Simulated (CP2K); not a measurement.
**GeHBrO (SMILES [OH][Ge][Br]) at AM1**

Aim: the energy change on altering one bond length of GeHBrO at AM1, from 2 runs. 

The calculation is run with CP2K 2026.2.

2 further runs of the same task are left out: 1 that didn't finish, 1 set aside as unsound or not needed.

**1. The system as given**

The species is GeHBrO (4 atoms), meant as a singlet with charge 0. As SMILES, `[OH][Ge][Br]`. The shape is that of a PBE0-D4/def2-TZVP optimisation.

Bond lengths: O1–Ge2 1.771 Å, Ge2–Br3 2.376 Å, O1–H4 0.963 Å. Angles: O1–Ge2–Br3 98.8°, Ge2–O1–H4 115.4°.

**2. Energy and gradient at AM1**

Input file molecule.xyz:

```xyz
4

O     -0.884800     0.569300    -0.516300
Ge    -0.674200    -0.628600     0.771400
Br     1.688500    -0.856600     0.675300
H     -0.074000     0.855700    -0.950600
```

Input file calc.inp:

```
&GLOBAL
 PROJECT calc
 RUN_TYPE ENERGY_FORCE
 PRINT_LEVEL MEDIUM
&END GLOBAL

&FORCE_EVAL
 METHOD QUICKSTEP
 &DFT
  &QS
   METHOD AM1
   EPS_DEFAULT 1.0E-10
   &SE
    &COULOMB
     CUTOFF [angstrom] 50
     RC_RANGE [angstrom] 0
    &END COULOMB
    &EXCHANGE
     CUTOFF [angstrom] 50
     RC_RANGE [angstrom] 0
    &END EXCHANGE
   &END SE
  &END QS
  ! isolated system
  &POISSON
   PERIODIC NONE
   POISSON_SOLVER ANALYTIC
  &END POISSON
  &SCF
   SCF_GUESS ATOMIC
   EPS_SCF 1.0E-06
   MAX_SCF 50
   &OT
    MINIMIZER DIIS
    PRECONDITIONER FULL_SINGLE_INVERSE
   &END OT
   &OUTER_SCF
    EPS_SCF 1.0E-06
    MAX_SCF 5
   &END OUTER_SCF
  &END SCF
  ! extra output
  &PRINT
   &MOMENTS
    PERIODIC F
    REFERENCE COM
    MAX_MOMENT 1
   &END MOMENTS
   &MO_CUBES
    NLUMO 5
    NHOMO -1
    WRITE_CUBE F
   &END MO_CUBES
   &HIRSHFELD OFF
   &END HIRSHFELD
  &END PRINT
 &END DFT
 ! structure
 &SUBSYS
  &CELL
   ABC 12.6 11.7 11.7
   PERIODIC NONE
  &END CELL
  &TOPOLOGY
   COORD_FILE_NAME molecule.xyz
   COORD_FILE_FORMAT XYZ
   &CENTER_COORDINATES
   &END CENTER_COORDINATES
  &END TOPOLOGY
 &END SUBSYS
 &PRINT
  &FORCES ON
  &END FORCES
 &END PRINT
&END FORCE_EVAL
```

Started as:

```
$ OMP_NUM_THREADS=1 cp2k.psmp calc.inp > calc.out
```

The log of the run:

```text
CP2K| version string:                                       CP2K version 2026.2
[...]
 GLOBAL| Method name                                                        CP2K
[...]
 GLOBAL| Run type                                                   ENERGY_FORCE
[...]
                             - Atoms:                                          4
[...]
                             - Spherical basis functions:                     13
[...]
 Number of electrons:                                                         18
[...]
     1 OT DIIS     0.80E-01    0.0     0.41970593       -26.5879626590 -2.66E+01
[...]
    12 OT DIIS     0.80E-01    0.0     0.00000046       -28.3123353573 -7.53E-11
  *** SCF run converged in    12 steps ***
  Core-core repulsion energy [eV]:                            625.30027570587333
  Core Hamiltonian energy [eV]:                             -1308.07875322275208
  Two-electron integral energy [eV]:                         -175.27869553142409
  Electronic energy [eV]:                                   -1395.71810098846413
  Total energy [eV]:                                         -770.41782528259080
  Atomic reference energy [eV]:                               768.40135893725585
  Heat of formation [kcal/mol]:                               -46.50082229226134
[...]
 SE_DIPOLE| Moment [Debye]          0.83278574      -0.29045131       0.19730952
 SE_DIPOLE| Derivative [a.u.]       0.00000000       0.00000000       0.00000000
 *** WARNING in qs_scf_post_se.F:140 :: Printing of MO cube files not ***
 *** implemented for Semi-Empirical method.                           ***
 ENERGY| Total FORCE_EVAL ( QS ) energy [hartree]            -28.312335357287044
 FORCES| Atomic forces [hartree/bohr]
 FORCES|   Atom     x               y               z               |f|
 FORCES|      1 -4.83919864E-03  2.28438864E-02 -2.44340945E-02   3.37977213E-02
 FORCES|      2  3.02891701E-02 -1.80287322E-02  1.53960681E-02   3.84643722E-02
 FORCES|      3 -2.10249051E-02  7.34097310E-05  3.00793320E-03   2.12391075E-02
 FORCES|      4 -4.42506634E-03 -4.88856390E-03  6.03009317E-03   8.93539550E-03
 FORCES| Sum     0.00000000E+00 -1.11022302E-16 -5.55111512E-17
 FORCES| Total atomic force                                       1.24126708E-16
[...]
```

Wall time 0.54 s (1 thread of Arm Neoverse V2, shared host).

**3. The distorted shape, same level**

Input file molecule.xyz:

```xyz
4

O     -0.926925     0.808911    -0.773873
Ge    -0.674200    -0.628600     0.771400
Br     1.688500    -0.856600     0.675300
H     -0.116125     1.095311    -1.208173
```

Input file mol.inp:

```
&GLOBAL
 PROJECT_NAME mol
 RUN_TYPE ENERGY_FORCE
 PRINT_LEVEL MEDIUM
&END GLOBAL

&FORCE_EVAL
 METHOD QS
 &DFT
  CHARGE 0
  MULTIPLICITY 1
  &QS
   METHOD AM1
   EPS_DEFAULT 1.0E-10
   &SE
    &COULOMB
     CUTOFF [angstrom] 50
     RC_RANGE [angstrom] 0
    &END COULOMB
    &EXCHANGE
     CUTOFF [angstrom] 50
     RC_RANGE [angstrom] 0
    &END EXCHANGE
   &END SE
  &END QS
  &POISSON
   PERIODIC NONE
   POISSON_SOLVER ANALYTIC
  &END POISSON
  &SCF
   SCF_GUESS ATOMIC
   EPS_SCF 1.0E-06
   MAX_SCF 50
   &OT ON
    MINIMIZER DIIS
    PRECONDITIONER FULL_SINGLE_INVERSE
   &END OT
   &OUTER_SCF
    EPS_SCF 1.0E-06
    MAX_SCF 5
   &END OUTER_SCF
  &END SCF
  &PRINT
   &MOMENTS
    PERIODIC F
    REFERENCE COM
    MAX_MOMENT 1
   &END MOMENTS
   &MO_CUBES
    NLUMO 5
    NHOMO -1
    WRITE_CUBE F
   &END MO_CUBES
   &HIRSHFELD OFF
   &END HIRSHFELD
  &END PRINT
 &END DFT
 &SUBSYS
  &CELL
   ABC [angstrom] 12.6 12 12
   PERIODIC NONE
  &END CELL
  &TOPOLOGY
   COORD_FILE_NAME molecule.xyz
   COORD_FILE_FORMAT XYZ
   &CENTER_COORDINATES
   &END CENTER_COORDINATES
  &END TOPOLOGY
 &END SUBSYS
 &PRINT
  &FORCES ON
  &END FORCES
 &END PRINT
&END FORCE_EVAL
```

Started as:

```
$ OMP_NUM_THREADS=1 cp2k.psmp mol.inp > mol.out
```

The log of the run:

```text
CP2K| version string:                                       CP2K version 2026.2
[...]
 GLOBAL| Method name                                                        CP2K
[...]
 GLOBAL| Run type                                                   ENERGY_FORCE
[...]
                             - Atoms:                                          4
[...]
                             - Spherical basis functions:                     13
[...]
 Number of electrons:                                                         18
[...]
     1 OT DIIS     0.80E-01    0.0     0.40687502       -26.6620979959 -2.67E+01
[...]
     3 OT DIIS     0.80E-01    0.0     0.00000098       -28.2768649362 -1.63E-10
  *** SCF run converged in     3 steps ***
  Core-core repulsion energy [eV]:                            584.87178734328222
  Core Hamiltonian energy [eV]:                             -1303.48862469046480
  Two-electron integral energy [eV]:                         -101.67157738398484
  Electronic energy [eV]:                                   -1354.32441338245712
  Total energy [eV]:                                         -769.45262603917502
  Atomic reference energy [eV]:                               768.40135893725585
  Heat of formation [kcal/mol]:                               -24.24279720866017
[...]
 SE_DIPOLE| Moment [Debye]          0.47263198       0.45549595      -0.57084436
 SE_DIPOLE| Derivative [a.u.]       0.00000000       0.00000000       0.00000000
 *** WARNING in qs_scf_post_se.F:140 :: Printing of MO cube files not ***
 *** implemented for Semi-Empirical method.                           ***
 ENERGY| Total FORCE_EVAL ( QS ) energy [hartree]            -28.276864936244223
 FORCES| Atomic forces [hartree/bohr]
 FORCES|   Atom     x               y               z               |f|
 FORCES|      1  1.28390044E-02 -5.50965854E-02  5.87642800E-02   8.15703032E-02
 FORCES|      2  2.20134365E-02  6.44674068E-02 -7.41983014E-02   1.00727483E-01
 FORCES|      3 -2.82724574E-02  2.69505438E-03  1.18644154E-03   2.84253903E-02
 FORCES|      4 -6.57998342E-03 -1.20658758E-02  1.42475799E-02   1.97958347E-02
 FORCES| Sum     1.11022302E-16  1.11022302E-16  5.55111512E-17
 FORCES| Total atomic force                                       1.66533454E-16
[...]
```

Run time: 1.4 s. Hardware: 1 thread of Arm Neoverse V2, shared host.

**4. Results**

At AM1:

| quantity | value |
| --- | --- |
| first shape: total energy | -28.31234 Eh |
| first shape: dipole moment | 0.90 D |
| first shape: heat of formation at this unrelaxed shape | -46.5 kcal/mol |
| first shape: largest force on an atom | 1.978 eV/Å |
| distorted shape: total energy | -28.27686 Eh |
| distorted shape: dipole moment | 0.87 D |
| distorted shape: heat of formation at this unrelaxed shape | -24.2 kcal/mol |
| distorted shape: largest force on an atom | 5.180 eV/Å |
| energy change with the O1–Ge2 bond stretched from 1.771 to 2.126 Å | 0.965 eV |

**Reading.** With the O1–Ge2 bond stretched from 1.771 to 2.126 Å the energy rises by 0.97 eV (22.3 kcal/mol). The first shape isn't relaxed at this level, so the change isn't measured from a minimum. The largest force (first shape) is 1.98 eV/Å: the shape isn't a stationary point for this species at this level.
